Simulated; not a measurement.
# GaH₂+ (triplet): trial inputs and their diagnosis at distance Ga1–H2 = 1.768 Å

4 inputs are run for GaH₂+ (triplet) as typed; the log has to tell whether the result can be used and what must change.

Method: the settings change from run to run; program: unnamed code, Gaussian basis.

## 1. What is computed

The geometry derives from a PBE0/def2-TZVP stationary point (not a proven minimum). One bond is set to the value named and the two fragments are kept rigid. No spin-orbit coupling is included. 

3 atoms, charge 1, spin multiplicity 3.

Atoms are counted from 1 here; the program's logs count them from 0.

Bond lengths: Ga1–H2 1.768 Å, Ga1–H3 1.768 Å. Angles: H2–Ga1–H3 71.9°.

Coordinates:

```xyz
3
GaH2
Ga    0.00000    0.00000   -0.04022
H     0.00000    1.03825    1.39101
H     0.00000   -1.03825    1.39101
```

## 2. Try 1

in.yaml reads:

```yaml
crystal:
  periodic: [false, false, false]
  atoms:
    - {symbol: Ga, position_ang: [0.000000, 0.000000, -0.040218]}
    - {symbol: H, position_ang: [0.000000, 1.038252, 1.391008]}
    - {symbol: H, position_ang: [0.000000, -1.038252, 1.391008]}
basis:
  gaussian: {orbitals: "6-31G*"}
total_charge: 1
magnetization: {spin_polarized: false, initial_magnetization: 2}
hamiltonian: {xc: pbe0}
correlation: {method: fic_mrcisd_q, electrons: outside_noble_gas, active_space: {window: {electrons: 4, orbitals: 4}}}
```

On the command line:

```console
> dft run in.yaml --threads 1 --pin off --events-out ev --progress --plain --max-ram 2393MiB
```

The program printed:

```text
Error: invalid value for `correlation.active_space`: it starts from restricted Hartree–Fock orbitals; set hamiltonian.xc: hf without magnetization.spin_polarized
```

It took 0.03 s on 1 thread of Intel Xeon Platinum 8259CL at 2.50GHz, shared host.

**Diagnosis.** The run was refused. An active space is asked on a functional's orbitals. Fix: start from Hartree-Fock. 

## 3. Try 2

in.yaml reads:

```yaml
crystal:
  periodic: [false, false, false]
  atoms:
    - {symbol: Ga, position_ang: [0.000000, 0.000000, -0.040218]}
    - {symbol: H, position_ang: [0.000000, 1.038252, 1.391008]}
    - {symbol: H, position_ang: [0.000000, -1.038252, 1.391008]}
basis:
  gaussian: {orbitals: cc-pVTZ}
total_charge: 1
magnetization: {spin_polarized: false, initial_magnetization: 2}
correlation: {method: fic_mrcisd_q, electrons: outside_noble_gas}
accuracy: high
output: {forces: true}
```

The command is unchanged.

The program printed:

```text
Error: this correlation method needs an active space: name one as the reference
```

Wall time 0.03 s (1 thread of Intel Xeon Platinum 8259CL at 2.50GHz, shared host).

What is wrong: The run was refused. This method needs an active space and has none. Cure: add an active_space block.

## 4. Try 3

in.yaml reads:

```yaml
crystal:
  periodic: [false, false, false]
  atoms:
    - {symbol: Ga, position_ang: [0.000000, 0.000000, -0.040218]}
    - {symbol: H, position_ang: [0.000000, 1.038252, 1.391008]}
    - {symbol: H, position_ang: [0.000000, -1.038252, 1.391008]}
basis:
  gaussian: {orbitals: "6-31G*"}
total_charge: 1
magnetization: {spin_polarized: false, initial_magnetization: 2}
correlation: {method: mrci, electrons: all, diis_vectors: 12}
output: {forces: true}
```

The command is unchanged.

The program printed:

```text
Error: YAML parse error: error: line 11 column 23: unknown variant `mrci`, expected one of mp2, rpa, ccsd, ccsd_t, bccd, bccd_t, ccsdt, ccsdt_q, ccsdt_q_b, ccsdtq, fci, sc_nevpt2, fic_nevpt4_sd, fic_mrcisd_q, fic_mrcisd_q_relaxed
  --> <input>:11:23
   |
 9 | total_charge: 1
10 | magnetization: {spin_polarized: false, initial_magnetization: 2}
11 | correlation: {method: mrci, electrons: all, diis_vectors: 12}
   |                       ^ unknown variant `mrci`, expected one of mp2, rpa, ccsd, ccsd_t, bccd, bccd_t, ccsdt, ccsdt_q, ccsdt_q_b, ccsdtq, fci, sc_nevpt2, fic_nevpt4_sd, fic_mrcisd_q, fic_mrcisd_q_relaxed
12 | output: {forces: true}
   |
```

It took 0.03 s on 1 thread of Intel Xeon Platinum 8259CL at 2.50GHz, shared host.

What is wrong: The run was refused. The method's name isn't one that the program knows. Cure: name one from the list in the message.

## 5. Try 4

in.yaml reads:

```yaml
crystal:
  periodic: [false, false, false]
  atoms:
    - {symbol: Ga, position_ang: [0.000000, 0.000000, -0.040218]}
    - {symbol: H, position_ang: [0.000000, 1.038252, 1.391008]}
    - {symbol: H, position_ang: [0.000000, -1.038252, 1.391008]}
basis:
  gaussian: {orbitals: def2-mTZVP}
total_charge: 1
magnetization: {spin_polarized: false, initial_magnetization: 2}
correlation: {method: sc_nevpt2, electrons: outside_noble_gas, active_space: {window: {electrons: 4, orbitals: 4}, states: [{multiplicity: 4, weights: [-1, 1]}]}}
```

The command is unchanged.

The program printed:

```text
Error: set 0 asks for 2 states and needs as many positive weights; it has [-1.0, 1.0]
```

It took 0.03 s on 1 thread of Intel Xeon Platinum 8259CL at 2.50GHz, shared host.

**Diagnosis.** The run was refused. The states' weights or spin are impossible. Cure: give positive weights and a multiplicity that fits. The input holds other settings too (mean of several states).

## 6. Summary

| try | level | ended | cause | time |
| --- | --- | --- | --- | --- |
| 1 | MRCISD+Q(4,4)/6-31G* | refused | an active space is asked on a functional's orbitals | 0.03 s |
| 2 | 'fic_mrcisd_q'/cc-pVTZ | refused | this method needs an active space and has none | 0.03 s |
| 3 | 'mrci'/6-31G* | refused | the method's name isn't one that the program knows | 0.03 s |
| 4 | NEVPT2(4,4)/def2-mTZVP | refused | the states' weights or spin are impossible | 0.03 s |

4 refused.
